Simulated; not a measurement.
# BeBr: from a guess to a relaxed structure, part 3 of 4

Aim: relax a trial structure of BeBr and see where it ends.

DFT PBE, scalar-relativistic, plane waves, PAW. The steps go on from the part before.

## (7) A loose first relaxation (after the kick)

input.yaml

```yaml
crystal:
  lattice:
    - [3.4843868886, 0.0, 0.0]
    - [1.6791799835, 3.0966079548, 0.0]
    - [0.4412416136, 0.256834056, 15.4038946794]
  atoms:
    - { symbol: Be, position: [0.3610150059, 0.3040020262, 0.8964237145] }
    - { symbol: Be, position: [0.3733058888, 0.3159548368, 0.6219524685] }
    - { symbol: Be, position: [0.7790432089, 0.5986192994, 0.3561676348] }
    - { symbol: Be, position: [0.6625386764, 0.6189721555, 0.1136541877] }
    - { symbol: Br, position: [0.9503786976, 0.0225261568, 0.0309574016] }
    - { symbol: Br, position: [0.6927649679, 0.6528821709, 0.8245456547] }
    - { symbol: Br, position: [0.083572964, 0.9468877731, 0.4296162498] }
    - { symbol: Br, position: [0.0973805907, 0.5401555812, 0.2266826883] }
basis:
  ecutwfc: 420
kpoints:
  mp_grid: { grid: [6, 6, 1] }
hamiltonian:
  xc: pbe
scf:
  occupations: { method: gaussian, width: 0.1 }
  lower_state_search: "off"
output:
  forces: true
  stress: true
  eigenvalues: true
relax:
  adjacent_minimum: "off"
  f_tol: 0.04
  max_steps: 70
  cell: { stress_tol: 0.4 }
```

Run with:

```console
dft run input.yaml --threads 1 --pin off --max-ram 2048MiB --backend cpu --events-out ev --progress --plain --runs-dir out
```

Output:

```text
Warning: RAYON_NUM_THREADS=1 ignored (pool sized by the plan → 1); use --threads N
[... 9 set-up lines as earlier in the session ...]
Crystal: 8 atoms, lattice volume = 166.205 Å³
Basis set: ecut = 420 eV, 3223 PW (Γ), exchange–correlation on 48×48×216 points (8 copies of the dense FFT grid, shifted against one another)
Bands: 26, of which v1, the nominal top of the filled ones, is band 18 counted from 1 (17 counted from 0)
Symmetry: 1 space group operations
Space group: P1 (ITA 1), of the structure as read, at distance tolerance 5.5e-5 Å
k-points: 20 of 36 (time reversal used)
[... 8 set-up lines as earlier in the session ...]
SCF iter   1: F=—  HF=-11501.124959 eV  |F-HF|=—  |Δ(HF+E_count)|=         —  Δρ=9.66e-3  dr2=3.50e0  ethr=1.77e-3  ⟨swp⟩=9.8  Hψ=3496  notcnv=0
preconditioner: auto → Kerker (q_TF=auto, 2.114 Å⁻¹)  [metal: Δε(μ)=0.056 eV  Ē_g=7.736 eV  σ=0.100 eV  W_gap=0.29  n_scr=24 (ndim 8)  ℏωp=15.2 eV  f_vac=0.000  D(μ)=3.25/eV (n_scr^D=8)]
SCF iter   2: F=—  HF=-11500.992737 eV  |F-HF|=—  |Δ(HF+E_count)|=   1.32e-1  Δρ=5.22e-3  dr2=1.21e0  ethr=1.77e-3  ⟨swp⟩=1.0  Hψ=680  notcnv=0
SCF iter   3: F=—  HF=-11500.900390 eV  |F-HF|=—  |Δ(HF+E_count)|=   9.23e-2  Δρ=2.17e-3  dr2=2.19e-1  ethr=1.77e-3  ⟨swp⟩=2.0  Hψ=565  notcnv=0
SCF iter   4: F=—  HF=-11500.878441 eV  |F-HF|=—  |Δ(HF+E_count)|=   2.19e-2  Δρ=1.01e-3  dr2=1.94e-2  ethr=6.08e-4  ⟨swp⟩=1.4  Hψ=695  notcnv=0  defer=45
SCF iter   5: F=—  HF=-11500.877325 eV  |F-HF|=—  |Δ(HF+E_count)|=   1.12e-3  Δρ=3.34e-4  dr2=2.88e-3  ethr=5.39e-5  ⟨swp⟩=1.4  Hψ=482  notcnv=0  defer=45
SCF iter   6: F=—  HF=-11500.877208 eV  |F-HF|=—  |Δ(HF+E_count)|=   1.16e-4  Δρ=1.28e-4  dr2=4.66e-4  ethr=8.01e-6  ⟨swp⟩=1.4  Hψ=510  notcnv=0  defer=45
SCF iter   7: F=—  HF=-11500.877184 eV  |F-HF|=—  |Δ(HF+E_count)|=   2.39e-5  Δρ=5.03e-5  dr2=5.39e-5  ethr=1.29e-6  ⟨swp⟩=1.2  Hψ=514  notcnv=0  defer=45
SCF iter   8: F=—  HF=-11500.877203 eV  |F-HF|=—  |Δ(HF+E_count)|=   1.85e-5  Δρ=1.91e-5  dr2=1.18e-5  ethr=1.50e-7  ⟨swp⟩=1.2  Hψ=521  notcnv=0  defer=46
SCF iter   9: F=—  HF=-11500.877202 eV  |F-HF|=—  |Δ(HF+E_count)|=   7.47e-7  Δρ=7.16e-6  dr2=1.90e-6  ethr=3.29e-8  ⟨swp⟩=1.4  Hψ=495  notcnv=0  defer=46
SCF iter  10: F=-11500.877202 eV  HF=-11500.877202 eV  |F-HF|=6.97e-8  |Δ(HF+E_count)|=   1.71e-7  Δρ=2.52e-6  dr2=8.83e-8  ethr=2.78e-10  ⟨swp⟩=11.3  Hψ=2961  notcnv=0
SCF 1 converged in 10 iterations: F = -11500.877202 eV  dr2 = 8.83e-8
relax step   1: F+E_penalty+E_count = -11500.87720193 eV  Δ(F+E_penalty+E_count) = +0.000e0 eV  max|allowed force component| = 1.728e-1 eV/Å  Δτ_max = 0.0000 Å  P = +0.389 GPa  Ω = 166.205 Å³  (10 SCF iters, dr2 threshold 1.00e-7 eV, accepted)
Crystal: 8 atoms, lattice volume = 168.182 Å³
Basis set: ecut = 420 eV, 3257 PW (Γ), exchange–correlation on 48×48×216 points (8 copies of the dense FFT grid, shifted against one another)
[... 2 set-up lines as earlier in the session ...]
iter 1 solved again at ethr=1.36e-4 eV; its pass at ethr=3.10e-3 eV (dr2=4.90e-2 eV) is discarded
SCF iter   1: F=—  HF=-11500.902618 eV  |F-HF|=—  |Δ(HF+E_count)|=         —  Δρ=4.24e-3  dr2=4.88e-2  ethr=1.36e-4  ⟨swp⟩=1.9  Hψ=3342  notcnv=0
preconditioner: auto → Kerker (q_TF=auto, 2.110 Å⁻¹)  [metal: Δε(μ)=0.041 eV  Ē_g=7.707 eV  σ=0.100 eV  W_gap=0.23  n_scr=24 (ndim 8)  ℏωp=15.2 eV  f_vac=0.000  D(μ)=3.18/eV (n_scr^D=8)]
SCF iter   2: F=—  HF=-11500.901233 eV  |F-HF|=—  |Δ(HF+E_count)|=   1.38e-3  Δρ=2.48e-3  dr2=2.07e-2  ethr=1.36e-4  ⟨swp⟩=1.0  Hψ=520  notcnv=0
SCF iter   3: F=—  HF=-11500.900414 eV  |F-HF|=—  |Δ(HF+E_count)|=   8.19e-4  Δρ=3.41e-4  dr2=1.19e-3  ethr=5.76e-5  ⟨swp⟩=1.4  Hψ=635  notcnv=0
SCF iter   4: F=—  HF=-11500.900360 eV  |F-HF|=—  |Δ(HF+E_count)|=   5.43e-5  Δρ=1.19e-4  dr2=1.88e-4  ethr=3.31e-6  ⟨swp⟩=1.6  Hψ=604  notcnv=0
SCF iter   5: F=—  HF=-11500.900334 eV  |F-HF|=—  |Δ(HF+E_count)|=   2.56e-5  Δρ=4.32e-5  dr2=2.37e-5  ethr=5.23e-7  ⟨swp⟩=1.6  Hψ=572  notcnv=0
SCF iter   6: F=—  HF=-11500.900333 eV  |F-HF|=—  |Δ(HF+E_count)|=   1.83e-6  Δρ=1.41e-5  dr2=1.49e-6  ethr=6.58e-8  ⟨swp⟩=1.9  Hψ=687  notcnv=0
SCF iter   7: F=-11500.900333 eV  HF=-11500.900333 eV  |F-HF|=7.89e-8  |Δ(HF+E_count)|=   3.20e-8  Δρ=4.77e-6  dr2=1.52e-7  ethr=2.22e-9  ⟨swp⟩=7.3  Hψ=2554  notcnv=0
SCF 2 converged in 7 iterations: F = -11500.900333 eV  dr2 = 1.52e-7
relax step   2: F+E_penalty+E_count = -11500.90033253 eV  Δ(F+E_penalty+E_count) = -2.313e-2 eV  max|allowed force component| = 1.662e-1 eV/Å  Δτ_max = 0.1298 Å  P = +0.024 GPa  Ω = 168.182 Å³  energy of the carried Pulay correction = -1.884e-4 eV  (7 SCF iters, dr2 threshold 8.00e-7 eV, accepted)
Crystal: 8 atoms, lattice volume = 170.079 Å³
Basis set: ecut = 420 eV, 3281 PW (Γ), exchange–correlation on 48×48×216 points (8 copies of the dense FFT grid, shifted against one another)
iter 1 solved again at ethr=1.24e-4 eV; its pass at ethr=3.10e-3 eV (dr2=4.46e-2 eV) is discarded
SCF iter   1: F=—  HF=-11500.919601 eV  |F-HF|=—  |Δ(HF+E_count)|=         —  Δρ=1.72e-3  dr2=4.32e-2  ethr=1.24e-4  ⟨swp⟩=1.1  Hψ=2959  notcnv=0
preconditioner: auto → Kerker (q_TF=auto, 2.106 Å⁻¹)  [metal: Δε(μ)=0.030 eV  Ē_g=7.665 eV  σ=0.100 eV  W_gap=0.17  n_scr=24 (ndim 8)  ℏωp=15.1 eV  f_vac=0.000  D(μ)=3.50/eV (n_scr^D=8)]
SCF iter   2: F=—  HF=-11500.917762 eV  |F-HF|=—  |Δ(HF+E_count)|=   1.84e-3  Δρ=9.27e-4  dr2=1.45e-2  ethr=1.20e-4  ⟨swp⟩=1.0  Hψ=520  notcnv=0
SCF iter   3: F=—  HF=-11500.916933 eV  |F-HF|=—  |Δ(HF+E_count)|=   8.30e-4  Δρ=2.28e-4  dr2=1.34e-3  ethr=4.02e-5  ⟨swp⟩=1.1  Hψ=521  notcnv=0
SCF iter   4: F=—  HF=-11500.916828 eV  |F-HF|=—  |Δ(HF+E_count)|=   1.05e-4  Δρ=9.94e-5  dr2=1.40e-4  ethr=3.73e-6  ⟨swp⟩=1.1  Hψ=533  notcnv=0
SCF iter   5: F=—  HF=-11500.916796 eV  |F-HF|=—  |Δ(HF+E_count)|=   3.19e-5  Δρ=3.37e-5  dr2=1.31e-5  ethr=3.88e-7  ⟨swp⟩=2.2  Hψ=715  notcnv=0
SCF iter   6: F=—  HF=-11500.916795 eV  |F-HF|=—  |Δ(HF+E_count)|=   3.44e-7  Δρ=1.08e-5  dr2=1.32e-6  ethr=3.64e-8  ⟨swp⟩=1.7  Hψ=660  notcnv=0
SCF iter   7: F=-11500.916795 eV  HF=-11500.916795 eV  |F-HF|=6.40e-8  |Δ(HF+E_count)|=   8.51e-8  Δρ=3.06e-6  dr2=9.77e-8  ethr=2.22e-9  ⟨swp⟩=6.8  Hψ=2391  notcnv=0
SCF 3 converged in 7 iterations: F = -11500.916795 eV  dr2 = 9.77e-8
relax step   3: F+E_penalty+E_count = -11500.91679533 eV  Δ(F+E_penalty+E_count) = -1.646e-2 eV  max|allowed force component| = 1.552e-1 eV/Å  Δτ_max = 0.0437 Å  P = -0.114 GPa  Ω = 170.079 Å³  energy of the carried Pulay correction = -3.672e-4 eV  (7 SCF iters, dr2 threshold 8.00e-7 eV, accepted)
[... from here on, the SCF cycles and remarks between the steps are left out ...]
relax step   4: F+E_penalty+E_count = -11500.96775506 eV  Δ(F+E_penalty+E_count) = -5.096e-2 eV  max|allowed force component| = 1.992e-1 eV/Å  Δτ_max = 0.2000 Å  P = +0.070 GPa  Ω = 173.891 Å³  energy of the carried Pulay correction = -7.203e-4 eV  (8 SCF iters, dr2 threshold 8.00e-7 eV, accepted)
relax step   5: F+E_penalty+E_count = -11500.99076129 eV  Δ(F+E_penalty+E_count) = -2.301e-2 eV  max|allowed force component| = 9.900e-2 eV/Å  Δτ_max = 0.1949 Å  P = +0.238 GPa  Ω = 177.644 Å³  energy of the carried Pulay correction = -1.060e-3 eV  (8 SCF iters, dr2 threshold 8.00e-7 eV, accepted)
relax step   6: F+E_penalty+E_count = -11500.99932055 eV  Δ(F+E_penalty+E_count) = -8.559e-3 eV  max|allowed force component| = 5.891e-2 eV/Å  Δτ_max = 0.0377 Å  P = +0.098 GPa  Ω = 177.677 Å³  energy of the carried Pulay correction = -1.063e-3 eV  (7 SCF iters, dr2 threshold 8.00e-7 eV, accepted)
relax step   7: F+E_penalty+E_count = -11500.99307369 eV  Δ(F+E_penalty+E_count) = +6.247e-3 eV  max|allowed force component| = 4.754e-1 eV/Å  Δτ_max = 0.1205 Å  P = +0.164 GPa  Ω = 178.505 Å³  energy of the carried Pulay correction = -1.137e-3 eV  (9 SCF iters, dr2 threshold 2.17e-7 eV, rejected (line search))
relax step   8: F+E_penalty+E_count = -11501.00883000 eV  Δ(F+E_penalty+E_count) = -9.509e-3 eV  max|allowed force component| = 2.922e-2 eV/Å  Δτ_max = 0.0654 Å  P = -0.077 GPa  Ω = 178.183 Å³  energy of the carried Pulay correction = -1.109e-3 eV  (9 SCF iters, accepted)
relax step   9: F+E_penalty+E_count = -11501.01234918 eV  Δ(F+E_penalty+E_count) = -3.519e-3 eV  max|allowed force component| = 4.825e-2 eV/Å  Δτ_max = 0.0663 Å  P = -0.071 GPa  Ω = 178.035 Å³  energy of the carried Pulay correction = -1.095e-3 eV  (9 SCF iters, accepted)
relax step  10: F+E_penalty+E_count = -11501.01800299 eV  Δ(F+E_penalty+E_count) = -5.654e-3 eV  max|allowed force component| = 1.351e-1 eV/Å  Δτ_max = 0.1481 Å  P = -0.064 GPa  Ω = 177.577 Å³  energy of the carried Pulay correction = -1.054e-3 eV  (8 SCF iters, dr2 threshold 1.45e-7 eV, accepted)
relax step  11: F+E_penalty+E_count = -11501.03645775 eV  Δ(F+E_penalty+E_count) = -1.845e-2 eV  max|allowed force component| = 8.325e-2 eV/Å  Δτ_max = 0.1950 Å  P = -0.037 GPa  Ω = 177.576 Å³  energy of the carried Pulay correction = -1.054e-3 eV  (9 SCF iters, dr2 threshold 8.00e-7 eV, accepted)
relax step  12: F+E_penalty+E_count = -11501.04212580 eV  Δ(F+E_penalty+E_count) = -5.668e-3 eV  max|allowed force component| = 2.481e-1 eV/Å  Δτ_max = 0.1937 Å  P = -0.332 GPa  Ω = 175.983 Å³  energy of the carried Pulay correction = -9.108e-4 eV  (8 SCF iters, dr2 threshold 8.00e-7 eV, accepted)
relax step  13: F+E_penalty+E_count = -11501.06947473 eV  Δ(F+E_penalty+E_count) = -2.735e-2 eV  max|allowed force component| = 2.387e-1 eV/Å  Δτ_max = 0.1907 Å  P = +0.377 GPa  Ω = 176.074 Å³  energy of the carried Pulay correction = -9.190e-4 eV  (7 SCF iters, dr2 threshold 8.00e-7 eV, accepted)
relax step  14: F+E_penalty+E_count = -11501.10349104 eV  Δ(F+E_penalty+E_count) = -3.402e-2 eV  max|allowed force component| = 6.089e-2 eV/Å  Δτ_max = 0.2000 Å  P = -0.098 GPa  Ω = 177.125 Å³  energy of the carried Pulay correction = -1.014e-3 eV  (7 SCF iters, dr2 threshold 8.00e-7 eV, accepted)
relax step  15: F+E_penalty+E_count = -11501.12953077 eV  Δ(F+E_penalty+E_count) = -2.604e-2 eV  max|allowed force component| = 7.224e-2 eV/Å  Δτ_max = 0.2000 Å  P = -0.297 GPa  Ω = 177.055 Å³  energy of the carried Pulay correction = -1.008e-3 eV  (8 SCF iters, dr2 threshold 4.07e-7 eV, accepted)
relax step  16: F+E_penalty+E_count = -11501.15592255 eV  Δ(F+E_penalty+E_count) = -2.639e-2 eV  max|allowed force component| = 9.743e-2 eV/Å  Δτ_max = 0.1923 Å  P = -0.266 GPa  Ω = 176.006 Å³  energy of the carried Pulay correction = -9.129e-4 eV  (7 SCF iters, dr2 threshold 8.00e-7 eV, accepted)
relax step  17: F+E_penalty+E_count = -11501.18614985 eV  Δ(F+E_penalty+E_count) = -3.023e-2 eV  max|allowed force component| = 1.638e-1 eV/Å  Δτ_max = 0.1708 Å  P = -0.103 GPa  Ω = 173.169 Å³  energy of the carried Pulay correction = -6.541e-4 eV  (9 SCF iters, dr2 threshold 8.00e-7 eV, accepted)
relax step  18: F+E_penalty+E_count = -11501.21497845 eV  Δ(F+E_penalty+E_count) = -2.883e-2 eV  max|allowed force component| = 5.423e-2 eV/Å  Δτ_max = 0.1210 Å  P = +0.150 GPa  Ω = 168.900 Å³  energy of the carried Pulay correction = -2.563e-4 eV  (7 SCF iters, dr2 threshold 8.00e-7 eV, accepted)
relax step  19: F+E_penalty+E_count = -11501.21288913 eV  Δ(F+E_penalty+E_count) = +2.089e-3 eV  max|allowed force component| = 1.103e-1 eV/Å  Δτ_max = 0.1136 Å  P = +0.332 GPa  Ω = 167.604 Å³  energy of the carried Pulay correction = -1.336e-4 eV  (8 SCF iters, dr2 threshold 1.84e-7 eV, rejected (line search))
relax step  20: F+E_penalty+E_count = -11501.21954042 eV  Δ(F+E_penalty+E_count) = -4.562e-3 eV  max|allowed force component| = 4.274e-2 eV/Å  Δτ_max = 0.0568 Å  P = -0.040 GPa  Ω = 169.755 Å³  energy of the carried Pulay correction = -3.369e-4 eV  (9 SCF iters, accepted)
relax step  21: F+E_penalty+E_count = -11501.22106977 eV  Δ(F+E_penalty+E_count) = -1.529e-3 eV  max|allowed force component| = 2.848e-2 eV/Å  Δτ_max = 0.0577 Å  P = -0.124 GPa  Ω = 169.747 Å³  energy of the carried Pulay correction = -3.361e-4 eV  (6 SCF iters, dr2 threshold 1.14e-7 eV, accepted)
relax step  22: F+E_penalty+E_count = -11501.22233734 eV  Δ(F+E_penalty+E_count) = -1.268e-3 eV  max|allowed force component| = 2.484e-2 eV/Å  Δτ_max = 0.0458 Å  P = +0.018 GPa  Ω = 169.190 Å³  energy of the carried Pulay correction = -2.837e-4 eV  (9 SCF iters, accepted)
Basis set: ecut = 420 eV, 3295 PW (Γ), exchange–correlation on 48×48×240 points (8 copies of the dense FFT grid, shifted against one another)
[... 1 set-up line as earlier in the session ...]
iter 1 solved again at ethr=1.40e-5 eV; its pass at ethr=3.10e-3 eV (dr2=5.02e-3 eV) is discarded
SCF iter   1: F=—  HF=-11501.223296 eV  |F-HF|=—  |Δ(HF+E_count)|=         —  Δρ=6.97e-5  dr2=8.72e-7  ethr=1.40e-5  ⟨swp⟩=3.4  Hψ=4589  notcnv=0
eigensolver tolerance schedule: the retry pair's looser diagonalisation over-reported the residual by 5759.32 of it (diagonalisation noise at an unbounded share of the residual, at the tolerance the schedule requests for it); recorded, not acted on — ethr = c·dr2/N_el stays at c = 1.0e-1
preconditioner: auto → Kerker (q_TF=auto, 2.108 Å⁻¹)  [metal: Δε(μ)=0.102 eV  Ē_g=7.807 eV  σ=0.100 eV  W_gap=0.49  n_scr=18 (ndim 8)  ℏωp=15.1 eV  f_vac=0.000  D(μ)=1.79/eV (n_scr^D=6)]
SCF iter   2: F=—  HF=-11501.223318 eV  |F-HF|=—  |Δ(HF+E_count)|=   2.17e-5  Δρ=3.74e-5  dr2=2.56e-7  ethr=2.42e-9  ⟨swp⟩=3.3  Hψ=1233  notcnv=0
SCF iter   3: F=-11501.223321 eV  HF=-11501.223321 eV  |F-HF|=7.00e-9  |Δ(HF+E_count)|=   2.95e-6  Δρ=2.91e-6  dr2=4.85e-9  ethr=1.42e-11  ⟨swp⟩=6.9  Hψ=3125  notcnv=0
SCF 23 converged in 3 iterations: F = -11501.223321 eV  dr2 = 4.85e-9
relax step  23: F+E_penalty+E_count = -11501.22332111 eV  Δ(F+E_penalty+E_count) = -9.838e-4 eV  max|allowed force component| = 2.477e-2 eV/Å  Δτ_max = 0.0000 Å  P = +0.026 GPa  Ω = 169.190 Å³  stress off target by 1.57e-1 GPa  SCF on the basis re-selected at this cell (its energy is not comparable with the rows above)  (3 SCF iters)
basis re-selected at this cell: Δ(F+E_penalty+E_count) = -9.838e-4 eV, ΔP = +0.008 GPa vs the last step (what re-selecting the basis moved, of the pressure what is left beyond the Pulay correction that the steps carried, after the strain that the cell walked since its last selection, with what the two solves' SCF thresholds leave and, on support functions, any second-order correction that the steps lacked; it is no measure of the basis error at this ecutwfc). The dense FFT grid was sized anew with the basis: this SCF ran on 24×24×120 points, the steps before it on 24×24×108, so part of this shift can come from that change (see relax.cell in the input reference). This SCF's stress stands 1.57e-1 GPa from its target on what of the cell is left free (relax.cell.stress_tol is 4.00e-1 GPa) and its largest allowed force component is 2.48e-2 eV/Å (relax.f_tol is 4.00e-2 eV/Å): within both
SCF converged after 3 iterations
Free energy (F): -11501.223321 eV
Harris-Foulkes:  -11501.223321 eV  (|F-HF|=7.00e-9)
Internal energy: -11501.214374 eV  (E = F + TS)
E sigma→0 (E₀):  -11501.218848 eV
Entropy (-TS):   -0.008947 eV (-1.118 meV/atom)
Fermi energy:    6.105905 eV
--- Per-component energies (eV) ---
  E_band       = -87.799702
  E_kinetic    = 597.765650
  E_local      = -1391.187344  (includes V_loc(G=0)·N_el)
  E_nonlocal   = 301.063476
  E_hartree    = 471.208074
  E_xc         = -1127.462293
  E_vxc        = -485.584120  (∫ρ·V_xc dr)
  E_paw        = -9224.919986  (= ΣΔE_a)
  E_vpaw       = -52.273377  (= ΣTr[D̂ρ^β])
  E_aug_tail   = -0.000002  (compensation charges beyond the density's cutoff)
  E_ewald      = -1127.681948
  E_smearing   = -0.008947  (= −TS)
  E_closure    = 0.000000  (closes the sum)
  Σ components = -11501.223321   (vs F -11501.223321, Δ=0.00e0)
--- Forces (eV/Å), atoms counted from 1 ---
  atom   1  Be    -0.00356686    -0.00036235     0.00039032
  atom   2  Be    -0.00144369    -0.00172770    -0.02136385
  atom   3  Be    -0.00857788     0.00622977    -0.00682830
  atom   4  Be     0.00335703     0.00326236    -0.00655350
  atom   5  Br     0.00554853    -0.00449720    -0.00601623
  atom   6  Br    -0.00302644     0.00246680     0.02476595
  atom   7  Br     0.00392310    -0.00318996     0.01342493
  atom   8  Br     0.00377754    -0.00217543     0.00218250
  max |Σ_I F_I| component: 8.68e-6 eV/Å
--- Stress (GPa, compression-positive) ---
       -0.006343      -0.035245       0.030385
       -0.035245      -0.065318      -0.002826
        0.030385      -0.002826       0.150754
  P = ⅓ Tr σ = 0.0264 GPa (0.264 kbar)
--- Band table (eV; the first three rows and the last of 20) ---
  k-point 0: bands = ["-13.3597", "-13.2347", "-12.3350", "-11.7765", "-3.3017", "-1.4409", "-1.3068", "0.1840", "0.8195", "0.9278", "1.1482", "1.1778", "2.0757", "2.5550", "2.7414", "2.8450", "3.1788", "5.0727", "6.4867", "7.2426", "7.2750", "8.1960", "8.3147", "8.5015", "8.5831", "8.7059"]
  k-point 1: bands = ["-13.1503", "-13.0383", "-12.1825", "-11.5899", "-3.0711", "-1.2784", "-1.1361", "-0.5307", "-0.4337", "0.2320", "0.6883", "0.8181", "1.2193", "1.3073", "2.0379", "2.5254", "3.7006", "5.2893", "7.1338", "7.5879", "7.8955", "8.4006", "8.6631", "8.9229", "9.1279", "9.4289"]
  k-point 2: bands = ["-12.6581", "-12.5895", "-11.8682", "-11.1701", "-3.0724", "-2.5238", "-1.6577", "-1.5342", "-0.8643", "-0.3625", "-0.1121", "0.1015", "0.2547", "0.3987", "1.6092", "2.0156", "4.6587", "5.6144", "6.7560", "6.9201", "7.3142", "7.8545", "8.4623", "8.6466", "8.7434", "9.1935"]
  k-point 19: bands = ["-12.3546", "-12.3134", "-11.7150", "-10.9253", "-3.6829", "-3.3463", "-2.0681", "-1.5546", "-1.1430", "-0.5062", "-0.1120", "-0.1007", "0.0545", "0.2425", "1.4458", "1.7752", "5.3907", "5.8134", "6.4643", "6.6041", "6.7285", "7.1017", "7.7802", "8.3992", "8.4216", "8.7248"]
--- Relaxed structure (22 steps of the walk, 20 accepted, 1 SCFs on fresh bases) ---
  F+E_penalty+E_count = -11501.22332111 eV   max|allowed force component| = 2.477e-2 eV/Å   (the final SCF, on the basis selected at the relaxed cell)
  cell:  # Å, volume = 169.1904 Å³
    - [3.432201146688392, 0.06682563530261156, 0.15173842070052268]
    - [1.7134194478404532, 3.040411397975407, -0.05404030615716533]
    - [1.1103691542037573, -0.37461238434615024, 16.45933470044025]
  atoms:
    - { symbol: Be, position: [0.564277274190587, 0.22425154982538437, 0.8599171944912959] }
    - { symbol: Be, position: [0.06653343540193635, 0.4726588864777327, 0.6300244098630787] }
    - { symbol: Be, position: [0.5887583689507949, 0.7031436901534934, 0.36715343534102507] }
    - { symbol: Be, position: [0.7853021986532834, 0.6014359007848195, 0.12728095752771879] }
    - { symbol: Br, position: [1.1585373383849997, -0.08507339697243853, 0.06020231561050258] }
    - { symbol: Br, position: [0.9592157138305891, 0.5266942083950714, 0.7721665925657537] }
    - { symbol: Br, position: [-0.14210849433054085, 1.0697175233071892, 0.43523537838312376] }
    - { symbol: Br, position: [0.01948416511834912, 0.48717163792874946, 0.24801971611750195] }
```

It took 2.8 min on 1 thread of Arm Neoverse V2, shared host; peak memory 0.37 GiB.

Relaxation path:

```
step  energy from step 1 (eV/cell)  largest force component (eV/Å)  pressure (GPa)  volume (Å³)
   1                        0.0000                          0.1728            0.39       166.20
   2                       -0.0231                          0.1662            0.02       168.18
   3                       -0.0396                          0.1552           -0.11       170.08
   4                       -0.0906                          0.1992            0.07       173.89
   5                       -0.1136                          0.0990            0.24       177.64
   6                       -0.1221                          0.0589            0.10       177.68
   7                       -0.1159                          0.4754            0.16       178.51
   8                       -0.1316                          0.0292           -0.08       178.18
   9                       -0.1351                          0.0482           -0.07       178.03
  10                       -0.1408                          0.1351           -0.06       177.58
  11                       -0.1593                          0.0832           -0.04       177.58
  12                       -0.1649                          0.2481           -0.33       175.98
  13                       -0.1923                          0.2387            0.38       176.07
  14                       -0.2263                          0.0609           -0.10       177.12
  15                       -0.2523                          0.0722           -0.30       177.06
  16                       -0.2787                          0.0974           -0.27       176.01
  17                       -0.3089                          0.1638           -0.10       173.17
  18                       -0.3378                          0.0542            0.15       168.90
  19                       -0.3357                          0.1103            0.33       167.60
  20                       -0.3423                          0.0427           -0.04       169.76
  21                       -0.3439                          0.0285           -0.12       169.75
  22                       -0.3451                          0.0248            0.02       169.19
  23                       -0.3461                          0.0248            0.03       169.19
```

Step 1 is the start. Step 23 repeats the geometry before it on a plane-wave basis chosen anew for that cell, so its energy need not be comparable with the rows above. Steps 7, 19 were tried and not accepted.

|  | before | after | change |
| --- | --- | --- | --- |
| a (Å) | 3.484 | 3.436 | -1.4 % |
| b (Å) | 3.523 | 3.490 | -0.9 % |
| c (Å) | 15.412 | 16.501 | +7.1 % |
| α (°) | 88.38 | 90.13 | +2.0 % |
| β (°) | 88.36 | 83.64 | -5.3 % |
| γ (°) | 61.53 | 59.56 | -3.2 % |
| volume (Å³/atom) | 20.78 | 21.15 | +1.8 % |
| shortest distance (Å) | 2.221 | 2.193 | -1.3 % |
| space group (0.01 Å) | P1 | P1 | same |

[end of part 3 of 4]
